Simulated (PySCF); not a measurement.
# CH2AsNO (SMILES C1=N[AsH]O1), step by step, part 2 of 4

PySCF 2.14.0.

**3. Vibrational wavenumbers at HF/pc-1 (density fitting) (run 2)**

The input, start.xyz:

```xyz
6
CH2AsNO
C      1.002374    -0.612611    -1.094699
N      0.841192     0.632914    -0.967494
As    -0.413612     0.280051     0.411606
O      0.311455    -1.359910    -0.243966
H      1.632252    -1.109670    -1.819968
H      0.534350     0.384162     1.586439
```

The input, calc.py:

```python
from pyscf import gto, scf, symm
from pyscf import df
from pyscf.hessian import thermo

mol = gto.M(
    atom='start.xyz',
    verbose=4,
    basis='pc-1',
    max_memory=1860,
)

mf = scf.RHF(mol)
mf = mf.density_fit(auxbasis=df.aug_etb(mol, beta=2.0))
mf.kernel()

energy = mf.e_tot
print(f'total energy: {energy:.8f} hartree')
hess = mf.Hessian().kernel()
modes = thermo.harmonic_analysis(mol, hess)
thermo.dump_normal_mode(mol, modes)
symm.geom.TOLERANCE = 1e-3  # for the symmetry number
th = thermo.thermo(mf, modes['freq_au'], 298.15, 101325)
thermo.dump_thermo(mol, th)
```

Command:

```
$ OMP_NUM_THREADS=1 python calc.py
```

Standard output:

```text
PySCF version 2.14.0

[INPUT] num. atoms = 6
[INPUT] num. electrons = 56
[INPUT] charge = 0
[INPUT] spin (= nelec alpha-beta = 2S) = 0
[INPUT] symmetry False subgroup None
[INPUT] Mole.unit = angstrom
[INPUT] Symbol           X                Y                Z      unit          X                Y                Z       unit  Magmom
[INPUT]  1 C      1.002374000000  -0.612611000000  -1.094699000000 AA    1.894212334385  -1.157667010896  -2.068681298835 Bohr   0.0
[INPUT]  2 N      0.841192000000   0.632914000000  -0.967494000000 AA    1.589622498175   1.196034120403  -1.828298687160 Bohr   0.0
[INPUT]  3 As    -0.413612000000   0.280051000000   0.411606000000 AA   -0.781613401834   0.529219690911   0.777822611228 Bohr   0.0
[INPUT]  4 O      0.311455000000  -1.359910000000  -0.243966000000 AA    0.588564650126  -2.569857454057  -0.461028923706 Bohr   0.0
[INPUT]  5 H      1.632252000000  -1.109670000000  -1.819968000000 AA    3.084509246274  -2.096972388646  -3.439241075472 Bohr   0.0
[INPUT]  6 H      0.534350000000   0.384162000000   1.586439000000 AA    1.009775154661   0.725960967465   2.997935223329 Bohr   0.0

nuclear repulsion = 262.300403371374
number of shells = 16
number of NR pGTOs = 163
number of NR cGTOs = 79
basis = pc-1
ecp = {}
ETB for H: l = 0, exps = 0.2122 * 2^n , n = 0..6
ETB for H: l = 1, exps = 0.6514598989960932 * 2^n , n = 0..3
ETB for H: l = 2, exps = 2.0 * 2^n , n = 0..0
ETB for As: l = 0, exps = 0.26906 * 2^n , n = 0..19
ETB for As: l = 1, exps = 0.2414426217551491 * 2^n , n = 0..17
ETB for As: l = 2, exps = 0.21666 * 2^n , n = 0..15
ETB for As: l = 3, exps = 0.32113884847523505 * 2^n , n = 0..11
ETB for As: l = 4, exps = 0.476 * 2^n , n = 0..9
ETB for O: l = 0, exps = 0.614 * 2^n , n = 0..12
ETB for O: l = 1, exps = 0.5483615230849079 * 2^n , n = 0..9
ETB for O: l = 2, exps = 0.48974 * 2^n , n = 0..7
ETB for O: l = 3, exps = 0.9896868191503816 * 2^n , n = 0..3
ETB for O: l = 4, exps = 2.0 * 2^n , n = 0..0
ETB for N: l = 0, exps = 0.45674 * 2^n , n = 0..12
ETB for N: l = 1, exps = 0.42270165365183987 * 2^n , n = 0..9
ETB for N: l = 2, exps = 0.3912 * 2^n , n = 0..7
ETB for N: l = 3, exps = 0.8391424193782603 * 2^n , n = 0..3
ETB for N: l = 4, exps = 1.8 * 2^n , n = 0..0
ETB for C: l = 0, exps = 0.32116 * 2^n , n = 0..12
ETB for C: l = 1, exps = 0.29564658902141927 * 2^n , n = 0..9
ETB for C: l = 2, exps = 0.27216 * 2^n , n = 0..7
ETB for C: l = 3, exps = 0.659890900073641 * 2^n , n = 0..3
ETB for C: l = 4, exps = 1.6 * 2^n , n = 0..0

******** <class 'pyscf.df.df_jk.DFRHF'> ********
method = DFRHF
initial guess = minao
damping factor = 0
level_shift factor = 0
DIIS = <class 'pyscf.scf.diis.CDIIS'>
diis_start_cycle = 1
diis_space = 8
diis_damp = 0
SCF conv_tol = 1e-09
SCF conv_tol_grad = None
SCF max_cycles = 50
direct_scf = False
Set gradient conv threshold to 3.16228e-05
Initial guess from minao.
******** <class 'pyscf.df.df.DF'> ********
auxbasis = {'H': [[0, [np.float64(13.5808), 1]], [0, [np.float64(6.7904), 1]], [0, [np.float64(3.3952), 1]], [0, [np.float64(1.6976), 1]], [0, [np.float64(0.8488), 1]], [0, [np.float64(0.4244), 1]], [0, [np.float64(0.2122), 1]], [1, [np.float64(5.211679191968746), 1]], [1, [np.float64(2.605839595984373), 1]], [1, [np.float64(1.3029197979921865), 1]], [1, [np.float64(0.6514598989960932), 1]], [2, [np.float64(2.0), 1]]], 'As': [[0, [np.float64(141064.92928), 1]], [0, [np.float64(70532.46464), 1]], [0, [np.float64(35266.23232), 1]], [0, [np.float64(17633.11616), 1]], [0, [np.float64(8816.55808), 1]], [0, [np.float64(4408.27904), 1]], [0, [np.float64(2204.13952), 1]], [0, [np.float64(1102.06976), 1]], [0, [np.float64(551.03488), 1]], [0, [np.float64(275.51744), 1]], [0, [np.float64(137.75872), 1]], [0, [np.float64(68.87936), 1]], [0, [np.float64(34.43968), 1]], [0, [np.float64(17.21984), 1]], [0, [np.float64(8.60992), 1]], [0, [np.float64(4.30496), 1]], [0, [np.float64(2.15248), 1]], [0, [np.float64(1.07624), 1]], [0, [np.float64(0.53812), 1]], [0, [np.float64(0.26906), 1]], [1, [np.float64(31646.367318690904), 1]], [1, [np.float64(15823.183659345452), 1]], [1, [np.float64(7911.591829672726), 1]], [1, [np.float64(3955.795914836363), 1]], [1, [np.float64(1977.8979574181815), 1]], [1, [np.float64(988.9489787090907), 1]], [1, [np.float64(494.47448935454537), 1]], [1, [np.float64(247.23724467727268), 1]], [1, [np.float64(123.61862233863634), 1]], [1, [np.float64(61.80931116931817), 1]], [1, [np.float64(30.904655584659086), 1]], [1, [np.float64(15.452327792329543), 1]], [1, [np.float64(7.726163896164771), 1]], [1, [np.float64(3.8630819480823857), 1]], [1, [np.float64(1.9315409740411928), 1]], [1, [np.float64(0.9657704870205964), 1]], [1, [np.float64(0.4828852435102982), 1]], [1, [np.float64(0.2414426217551491), 1]], [2, [np.float64(7099.51488), 1]], [2, [np.float64(3549.75744), 1]], [2, [np.float64(1774.87872), 1]], [2, [np.float64(887.43936), 1]], [2, [np.float64(443.71968), 1]], [2, [np.float64(221.85984), 1]], [2, [np.float64(110.92992), 1]], [2, [np.float64(55.46496), 1]], [2, [np.float64(27.73248), 1]], [2, [np.float64(13.86624), 1]], [2, [np.float64(6.93312), 1]], [2, [np.float64(3.46656), 1]], [2, [np.float64(1.73328), 1]], [2, [np.float64(0.86664), 1]], [2, [np.float64(0.43332), 1]], [2, [np.float64(0.21666), 1]], [3, [np.float64(657.6923616772814), 1]], [3, [np.float64(328.8461808386407), 1]], [3, [np.float64(164.42309041932035), 1]], [3, [np.float64(82.21154520966017), 1]], [3, [np.float64(41.105772604830086), 1]], [3, [np.float64(20.552886302415043), 1]], [3, [np.float64(10.276443151207522), 1]], [3, [np.float64(5.138221575603761), 1]], [3, [np.float64(2.5691107878018804), 1]], [3, [np.float64(1.2845553939009402), 1]], [3, [np.float64(0.6422776969504701), 1]], [3, [np.float64(0.32113884847523505), 1]], [4, [np.float64(243.712), 1]], [4, [np.float64(121.856), 1]], [4, [np.float64(60.928), 1]], [4, [np.float64(30.464), 1]], [4, [np.float64(15.232), 1]], [4, [np.float64(7.616), 1]], [4, [np.float64(3.808), 1]], [4, [np.float64(1.904), 1]], [4, [np.float64(0.952), 1]], [4, [np.float64(0.476), 1]]], 'O': [[0, [np.float64(2514.944), 1]], [0, [np.float64(1257.472), 1]], [0, [np.float64(628.736), 1]], [0, [np.float64(314.368), 1]], [0, [np.float64(157.184), 1]], [0, [np.float64(78.592), 1]], [0, [np.float64(39.296), 1]], [0, [np.float64(19.648), 1]], [0, [np.float64(9.824), 1]], [0, [np.float64(4.912), 1]], [0, [np.float64(2.456), 1]], [0, [np.float64(1.228), 1]], [0, [np.float64(0.614), 1]], [1, [np.float64(280.76109981947286), 1]], [1, [np.float64(140.38054990973643), 1]], [1, [np.float64(70.19027495486822), 1]], [1, [np.float64(35.09513747743411), 1]], [1, [np.float64(17.547568738717054), 1]], [1, [np.float64(8.773784369358527), 1]], [1, [np.float64(4.3868921846792635), 1]], [1, [np.float64(2.1934460923396317), 1]], [1, [np.float64(1.0967230461698159), 1]], [1, [np.float64(0.5483615230849079), 1]], [2, [np.float64(62.68672), 1]], [2, [np.float64(31.34336), 1]], [2, [np.float64(15.67168), 1]], [2, [np.float64(7.83584), 1]], [2, [np.float64(3.91792), 1]], [2, [np.float64(1.95896), 1]], [2, [np.float64(0.97948), 1]], [2, [np.float64(0.48974), 1]], [3, [np.float64(7.917494553203053), 1]], [3, [np.float64(3.9587472766015264), 1]], [3, [np.float64(1.9793736383007632), 1]], [3, [np.float64(0.9896868191503816), 1]], [4, [np.float64(2.0), 1]]], 'N': [[0, [np.float64(1870.80704), 1]], [0, [np.float64(935.40352), 1]], [0, [np.float64(467.70176), 1]], [0, [np.float64(233.85088), 1]], [0, [np.float64(116.92544), 1]], [0, [np.float64(58.46272), 1]], [0, [np.float64(29.23136), 1]], [0, [np.float64(14.61568), 1]], [0, [np.float64(7.30784), 1]], [0, [np.float64(3.65392), 1]], [0, [np.float64(1.82696), 1]], [0, [np.float64(0.91348), 1]], [0, [np.float64(0.45674), 1]], [1, [np.float64(216.423246669742), 1]], [1, [np.float64(108.211623334871), 1]], [1, [np.float64(54.1058116674355), 1]], [1, [np.float64(27.05290583371775), 1]], [1, [np.float64(13.526452916858876), 1]], [1, [np.float64(6.763226458429438), 1]], [1, [np.float64(3.381613229214719), 1]], [1, [np.float64(1.6908066146073595), 1]], [1, [np.float64(0.8454033073036797), 1]], [1, [np.float64(0.42270165365183987), 1]], [2, [np.float64(50.0736), 1]], [2, [np.float64(25.0368), 1]], [2, [np.float64(12.5184), 1]], [2, [np.float64(6.2592), 1]], [2, [np.float64(3.1296), 1]], [2, [np.float64(1.5648), 1]], [2, [np.float64(0.7824), 1]], [2, [np.float64(0.3912), 1]], [3, [np.float64(6.713139355026082), 1]], [3, [np.float64(3.356569677513041), 1]], [3, [np.float64(1.6782848387565206), 1]], [3, [np.float64(0.8391424193782603), 1]], [4, [np.float64(1.8), 1]]], 'C': [[0, [np.float64(1315.47136), 1]], [0, [np.float64(657.73568), 1]], [0, [np.float64(328.86784), 1]], [0, [np.float64(164.43392), 1]], [0, [np.float64(82.21696), 1]], [0, [np.float64(41.10848), 1]], [0, [np.float64(20.55424), 1]], [0, [np.float64(10.27712), 1]], [0, [np.float64(5.13856), 1]], [0, [np.float64(2.56928), 1]], [0, [np.float64(1.28464), 1]], [0, [np.float64(0.64232), 1]], [0, [np.float64(0.32116), 1]], [1, [np.float64(151.37105357896667), 1]], [1, [np.float64(75.68552678948333), 1]], [1, [np.float64(37.84276339474167), 1]], [1, [np.float64(18.921381697370833), 1]], [1, [np.float64(9.460690848685417), 1]], [1, [np.float64(4.730345424342708), 1]], [1, [np.float64(2.365172712171354), 1]], [1, [np.float64(1.182586356085677), 1]], [1, [np.float64(0.5912931780428385), 1]], [1, [np.float64(0.29564658902141927), 1]], [2, [np.float64(34.83648), 1]], [2, [np.float64(17.41824), 1]], [2, [np.float64(8.70912), 1]], [2, [np.float64(4.35456), 1]], [2, [np.float64(2.17728), 1]], [2, [np.float64(1.08864), 1]], [2, [np.float64(0.54432), 1]], [2, [np.float64(0.27216), 1]], [3, [np.float64(5.279127200589128), 1]], [3, [np.float64(2.639563600294564), 1]], [3, [np.float64(1.319781800147282), 1]], [3, [np.float64(0.659890900073641), 1]], [4, [np.float64(1.6), 1]]]}
init E= -2402.31608982401
  HOMO = -0.271893649242691  LUMO = -0.0419628335000315  gap/eV = 6.25674
cycle= 1 E= -2402.23443378073  delta_E= 0.0817  |g|=  0.6  |ddm|= 2.53
  HOMO = -0.391141536339725  LUMO = 0.0312668197286126  gap/eV = 11.49432
cycle= 2 E= -2402.29988266783  delta_E= -0.0654  |g|= 0.348  |ddm|= 0.66
  HOMO = -0.400742727880932  LUMO = 0.0455230999184937  gap/eV = 12.14351
cycle= 3 E= -2402.32279585979  delta_E= -0.0229  |g|= 0.0573  |ddm|= 0.23
  HOMO = -0.394369489796776  LUMO = 0.0577374084323887  gap/eV = 12.30246
cycle= 4 E= -2402.32385531127  delta_E= -0.00106  |g|= 0.0205  |ddm|= 0.0779
  HOMO = -0.395638897566788  LUMO = 0.0568057147720618  gap/eV = 12.31164
cycle= 5 E= -2402.32400271511  delta_E= -0.000147  |g|= 0.00869  |ddm|= 0.0299
  HOMO = -0.396648806421498  LUMO = 0.0563043438349191  gap/eV = 12.32548
cycle= 6 E= -2402.32402728886  delta_E= -2.46e-05  |g|= 0.00252  |ddm|= 0.0104
  HOMO = -0.396425175142118  LUMO = 0.05638077284478  gap/eV = 12.32148
cycle= 7 E= -2402.32403335195  delta_E= -6.06e-06  |g|= 0.00117  |ddm|= 0.00672
  HOMO = -0.396507792879982  LUMO = 0.0564552831509806  gap/eV = 12.32575
cycle= 8 E= -2402.32403445226  delta_E= -1.1e-06  |g|= 0.000441  |ddm|= 0.00267
  HOMO = -0.396520292144046  LUMO = 0.0564183774870721  gap/eV = 12.32509
cycle= 9 E= -2402.32403463625  delta_E= -1.84e-07  |g|= 0.000172  |ddm|= 0.00103
  HOMO = -0.396524029077003  LUMO = 0.0564200148740186  gap/eV = 12.32524
cycle= 10 E= -2402.32403467985  delta_E= -4.36e-08  |g|= 5.55e-05  |ddm|= 0.000657
  HOMO = -0.396528288022279  LUMO = 0.0564168483905481  gap/eV = 12.32526
cycle= 11 E= -2402.32403468353  delta_E= -3.68e-09  |g|= 1.37e-05  |ddm|= 0.000204
  HOMO = -0.396528312725088  LUMO = 0.0564167664078532  gap/eV = 12.32526
cycle= 12 E= -2402.3240346837  delta_E= -1.66e-10  |g|= 4.09e-06  |ddm|= 4.23e-05
  HOMO = -0.396528454852604  LUMO = 0.056416681365123  gap/eV = 12.32526
Extra cycle  E= -2402.32403468371  delta_E= -7.73e-12  |g|= 2.02e-06  |ddm|= 7.54e-06
converged SCF energy = -2402.32403468371
total energy: -2402.32403468 hartree
Mode                                 0                   1                   2
Irrep
Freq [cm^-1]                      438.5177            509.9378            563.8971
Reduced mass [au]                   2.3932             11.7935             11.5546
Force const [Dyne/A]                0.2711              1.8069              2.1647
Char temp [K]                     630.9293            733.6869            811.3223
Normal mode                   x     y     z       x     y     z       x     y     z
       0   C                 0.11 -0.00  0.08   -0.02  0.05  0.03    0.05 -0.03 -0.08
       1   N                -0.07 -0.01 -0.09    0.03  0.05 -0.04    0.15 -0.02 -0.13
       2  As                 0.00  0.01  0.02    0.02 -0.05 -0.02   -0.04 -0.00  0.04
       3   O                -0.07 -0.01 -0.08   -0.11  0.13  0.09    0.03  0.06 -0.02
       4   H                 0.42  0.01  0.34   -0.03 -0.07  0.11   -0.02 -0.13 -0.08
       5   H                 0.23 -0.06 -0.17    0.06  0.10 -0.06   -0.01  0.09  0.00
Mode                                 3                   4                   5
Irrep
Freq [cm^-1]                      743.0473            906.0387           1003.8273
Reduced mass [au]                   1.1085              1.1607             10.8799
Force const [Dyne/A]                0.3606              0.5614              6.4594
Char temp [K]                    1069.0796           1303.5879           1444.2839
Normal mode                   x     y     z       x     y     z       x     y     z
       0   C                 0.00  0.01 -0.01   -0.04  0.01 -0.01   -0.07  0.06  0.09
       1   N                 0.01 -0.01  0.06    0.05  0.01  0.04    0.08  0.12 -0.10
       2  As                -0.00 -0.01  0.00   -0.02  0.00 -0.01    0.00 -0.00  0.00
       3   O                -0.02 -0.03 -0.03    0.03 -0.01  0.04   -0.01 -0.15  0.01
       4   H                 0.01  0.04 -0.03   -0.04  0.01 -0.01   -0.09  0.05  0.07
       5   H                 0.20  0.89 -0.24    0.67 -0.31 -0.55   -0.06  0.04  0.04
Mode                                 6                   7                   8
Irrep
Freq [cm^-1]                     1127.6236           1247.5841           1415.0153
Reduced mass [au]                   1.5247              3.5034              1.4433
Force const [Dyne/A]                1.1423              3.2128              1.7026
Char temp [K]                    1622.3994           1794.9957           2035.8920
Normal mode                   x     y     z       x     y     z       x     y     z
       0   C                 0.13  0.00  0.10    0.11  0.05 -0.13   -0.08 -0.02  0.09
       1   N                -0.03 -0.00 -0.02   -0.00 -0.00  0.00    0.04 -0.08 -0.04
       2  As                -0.00  0.00 -0.00   -0.00  0.00  0.00    0.00 -0.00 -0.00
       3   O                -0.02  0.00 -0.02   -0.08 -0.08  0.11    0.01  0.05 -0.02
       4   H                -0.59 -0.02 -0.51    0.21  0.34 -0.25    0.16  0.77 -0.23
       5   H                 0.09 -0.03 -0.07   -0.01 -0.06  0.02   -0.00  0.01 -0.00
Mode                                 9                  10                  11
Irrep
Freq [cm^-1]                     1762.8855           2314.4048           3352.5843
Reduced mass [au]                   7.2422              1.0216              1.0987
Force const [Dyne/A]               13.2609              3.2242              7.2757
Char temp [K]                    2536.3998           3329.9133           4823.6223
Normal mode                   x     y     z       x     y     z       x     y     z
       0   C                 0.02 -0.21 -0.01    0.00 -0.00 -0.00   -0.05  0.04  0.06
       1   N                -0.02  0.16  0.01   -0.00  0.00  0.00    0.00 -0.01 -0.00
       2  As                -0.00 -0.00  0.00    0.01  0.00  0.01    0.00 -0.00 -0.00
       3   O                -0.01  0.02  0.00   -0.00  0.00 -0.00    0.00  0.00 -0.00
       4   H                 0.14  0.12 -0.17    0.00 -0.00 -0.00    0.55 -0.44 -0.64
       5   H                 0.02  0.03 -0.00   -0.63 -0.06 -0.76   -0.00  0.00  0.00
temperature 298.1500 [K]
pressure 101325.00 [Pa]
Rotational constants [GHz] 13.29494 5.18183 3.85495
Symmetry number 1
Zero-point energy (ZPE) 0.03505 [Eh]   92024.909 [J/mol]
                           tot       elec      trans        rot        vib
Entropy [J/mol/K]       282.093      0.000    168.345    102.957     10.791
Cv [J/mol/K]             49.644      0.000     12.472     12.472     24.701
Cp [J/mol/K]             57.959      0.000     20.786     12.472     24.701
Internal energy [J/mol]                      3718.434   3718.434  94393.369
Internal energy [Eh]   -2402.28525  -2402.32403
Enthalpy [J/mol]                             6197.391   3718.434  94393.369
Enthalpy [Eh]          -2402.28431
Gibbs free energy [J/mol]                  -43994.614 -26978.176  91175.918
Gibbs free energy [Eh] -2402.31634
```

Wall time 48 s (1 thread of Arm Neoverse V1, shared host); peak memory 0.64 GiB.

(Continued in part 3 of 4.)
